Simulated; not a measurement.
The first iterations of a band of a periodic cell of 32 atoms, Ba$_{3}$Ti$_{3}$ClO$_{9}$ (surface BaTiO3(110), adsorbate Cl2).

These are results of DFT PBE, scalar-relativistic, plane waves, PAW, not measurements. Settings: PAW set soft_1, cutoff 420 eV, k mesh 1x2x1, gaussian smearing 0.05 eV, no spin polarisation.

```json
{"movable images": "7", "climbing image": "yes", "spring": "5.0 eV/Å²", "optimiser": "lbfgs", "start path": "IDPP", "force threshold": "0.05 eV/Å", "iteration limit": "49", "end points": "relaxation cut short", "atoms held": "1, 2, 5, 6, 7, 10, 11, 12, 15"}
```

Image 0:

```xyz
32
Lattice="9.7961 0.0000 0.0000 0.0000 6.9532 0.0000 0.0000 0.0000 16.2693" Properties=species:S:1:pos:R:3
Ba 0.000 0.000 1.000
Ti 3.265 5.885 1.000
O 2.369 7.007 1.950
O 7.353 6.864 1.807
O 4.866 6.867 1.000
Ba 6.531 4.635 1.000
Ti 0.000 3.567 1.000
O 8.913 4.656 2.024
O 4.101 4.527 1.812
O 1.601 4.549 1.000
Ba 3.265 2.318 1.000
Ti 6.531 1.249 1.000
O 5.694 2.338 2.042
O 0.852 2.242 1.794
O 8.132 2.231 1.000
Ba 4.490 0.547 5.364
Ti 7.939 6.180 3.964
O 6.961 7.362 4.813
O 1.972 7.397 5.283
O 9.525 7.318 3.481
Ba 1.315 4.976 5.921
Ti 4.558 3.917 3.828
O 3.633 5.144 4.551
O 8.637 5.142 5.189
O 6.348 4.730 3.451
Ba 7.931 2.746 4.429
Ti 1.395 1.460 3.976
O 0.630 2.800 4.787
O 5.322 3.103 5.474
O 3.279 2.383 3.542
Cl 4.292 3.441 6.931
Cl 2.575 4.207 8.741
```

Image 8:

```xyz
32
Lattice="9.7961 0.0000 0.0000 0.0000 6.9532 0.0000 0.0000 0.0000 16.2693" Properties=species:S:1:pos:R:3
Ba 0.000 0.000 1.000
Ti 3.265 5.885 1.000
O 2.352 7.035 1.931
O 7.291 6.937 1.919
O 4.866 6.867 1.000
Ba 6.531 4.635 1.000
Ti 0.000 3.567 1.000
O 8.884 4.732 1.956
O 4.053 4.625 1.925
O 1.601 4.549 1.000
Ba 3.265 2.318 1.000
Ti 6.531 1.249 1.000
O 5.626 2.423 1.927
O 0.812 2.270 1.830
O 8.132 2.231 1.000
Ba 4.911 -0.147 4.315
Ti 8.359 5.564 3.839
O 7.586 6.740 5.322
O 2.413 6.770 4.983
O 9.700 6.904 3.461
Ba 1.804 4.407 5.887
Ti 4.977 3.310 3.999
O 4.236 4.420 5.132
O 9.135 4.481 4.891
O 6.565 4.716 3.482
Ba 8.282 2.324 6.009
Ti 1.633 1.033 4.001
O 0.874 2.119 5.136
O 5.901 2.180 4.962
O 3.368 2.122 3.521
Cl 9.879 3.521 8.399
Cl 7.133 6.070 6.808
```

| iteration | highest image above the first end (eV) | largest band force component (eV/Å) |
| --- | --- | --- |
| 1 | 2.645 | 1.622 |
| 2 | 2.389 | 1.263 |
| 3 | 2.240 | 1.896 |
| 4 | 2.078 | 1.024 |
| 5 | 2.051 | 0.965 |
| 6 | 2.028 | 0.991 |
| 7 | 1.973 | 0.946 |
| 8 | 1.953 | 0.699 |
| 9 | 1.934 | 0.671 |
| 10 | 1.856 | 3.519 |
| 11 | 1.840 | 2.901 |
| 12 | 1.830 | 0.738 |
| 13 | 1.823 | 0.634 |
| 14 | 1.815 | 0.590 |
| 15 | 1.785 | 0.976 |
| 16 | 1.779 | 0.486 |

Question: Does the band converge within its limit, and where does its top end?

Answer: The run ended unconverged. It ended after 49 iterations with the highest image 1.699 eV above the first end. The band didn't meet its force threshold, so its energies are provisional: the largest band force was still 0.33 eV/Å, and over the last iterations the top stayed at 1.70 eV. The end points aren't both relaxed to the band's threshold either. Limits of this set-up: coarse k mesh, thin slab, slab without dipole correction, no dispersion correction for a molecule that may bind weakly, a typed lattice constant that wasn't relaxed here.

The run took 79 min on 4 threads of Arm Neoverse V1, with other jobs on the host, peak memory 5.6 GiB.
